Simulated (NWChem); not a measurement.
Molecule: C2H2ClF; SMILES FC(=C)Cl

```xyz
6

C     -1.1824     1.1530     0.0000
C     -0.0579     0.4482     0.0000
F      1.1380     1.0040     0.0000
Cl     0.0280    -1.2671     0.0000
H     -2.1495     0.6546     0.0000
H     -1.1270     2.2422     0.0000
```
Atoms are numbered in this order, from 1.

Results from NWChem. Coordinates come from a PBE0/def2-SVP optimisation.

**Question.** Taking TPSS/pcseg-2 as the yardstick, which of these has the fewest basis functions while keeping “dipole (D)” within 0.1 D of it: TPSS/aug-pcseg-1; TPSS/STO-3G; TPSS/def2-SVP; TPSS/pcseg-1?

**Answer.** TPSS/pcseg-1.
```csv
level,basis functions,dipole (D)
TPSS/STO-3G,26,1.35
TPSS/pcseg-1,70,1.25
TPSS/def2-SVP,70,1.05
TPSS/aug-pcseg-1,114,1.23
TPSS/pcseg-2,152,1.19
```

The yardstick is one finite set, not the basis-set limit.
